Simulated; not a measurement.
Runs of the program on Hf2Pd2Se2Br2O3. The structure is monoclinic, space group Cm (No. 8). The conventional cell has a = 15.354 Å, b = 3.419 Å, c = 13.208 Å, α = 90.00°, β = 107.63°, γ = 90.00°. Around Hf (site symmetry m) lie 3 O at 1.97 to 2.13 Å. Hf (site symmetry m) is surrounded by 3 O at 1.87 to 2.09 Å. Pd (site symmetry m) is surrounded by 2 O at 2.23 Å and 2 Se at 2.41 Å. Pd (site symmetry m) is surrounded by 4 Se at 2.42 to 2.60 Å. Around Se (site symmetry m) lie 2 Pd at 2.42 Å and 1 Hf at 2.76 Å. Se (site symmetry m) is surrounded by 4 Pd at 2.41 to 2.60 Å. Around Br (site symmetry m) lie 3 Hf at 2.82 to 3.06 Å and 3 O at 3.21 to 3.22 Å. Br (site symmetry m) has 2 Hf at 2.73 Å as nearest neighbours. The cell was built by a generator and needn't be a form met in nature.

```csv
task,level,cell,k mesh,cutoff (eV),points for each segment of the path,gap on the mesh (eV),pressure (GPa),relaxed volume (Å³/atom),largest force (eV/Å)
band structure,r2SCAN,as given,8 × 8 × 2,500,10,(a),-1.5,-,0.52
relaxation of cell and atoms,BLYP,relaxed,6 × 6 × 2,420,-,(d),0.0,36.01,-
band structure,PBEsol,as given,8 × 8 × 2,420,10,(b),(c),-,0.35
relaxation of cell and atoms,r2SCAN,relaxed,6 × 6 × 2,500,-,0.85,0.0,25.14,0.01
band structure,BLYP,as given,8 × 8 × 2,420,10,0.85,2.6,-,0.33
```

Alike in all rows: potentials or basis built-in PAW; no spin polarisation; smearing fermi-dirac 0.05 eV.

Estimate the missing entries.

(a) 0.99; (b) 0.81; (c) -2.5; (d) 0.76.

Caveats: spin-orbit coupling is left out, which moves the levels of the heavy elements; the PAW data sets come from PBE, with cores solved anew for the run's functional, which leaves a small shift of forces and pressure; the k mesh misses the band edges, so the gap on the mesh is wider than the one along the path (some runs); the volume moved by over 15 % (some runs); the plane-wave basis is chosen anew once the cell has moved, so the energies of steps on either side of that aren't comparable (some runs).

A k mesh can miss the band edges, and the runs leave out spin-orbit coupling on Br, Hf, Pd, Se.

Runs at the PBE level aren't shown here.

Wall times with 11 atoms in the input: BLYP band structure, 62 s; PBEsol band structure, 67 s; r2SCAN band structure, 1.8 min; BLYP cell relaxation, 7.5 min; r2SCAN cell relaxation, 12 min. They ran on 8 threads of Arm Neoverse V2. Launch command: `dft run input.yaml --threads 8 --pin off --max-ram 20480MiB --backend cpu --events-out ev --progress --plain --runs-dir out`. This isn't a like-for-like benchmark. The hosts were shared, so the times are rough. The program was a development build.
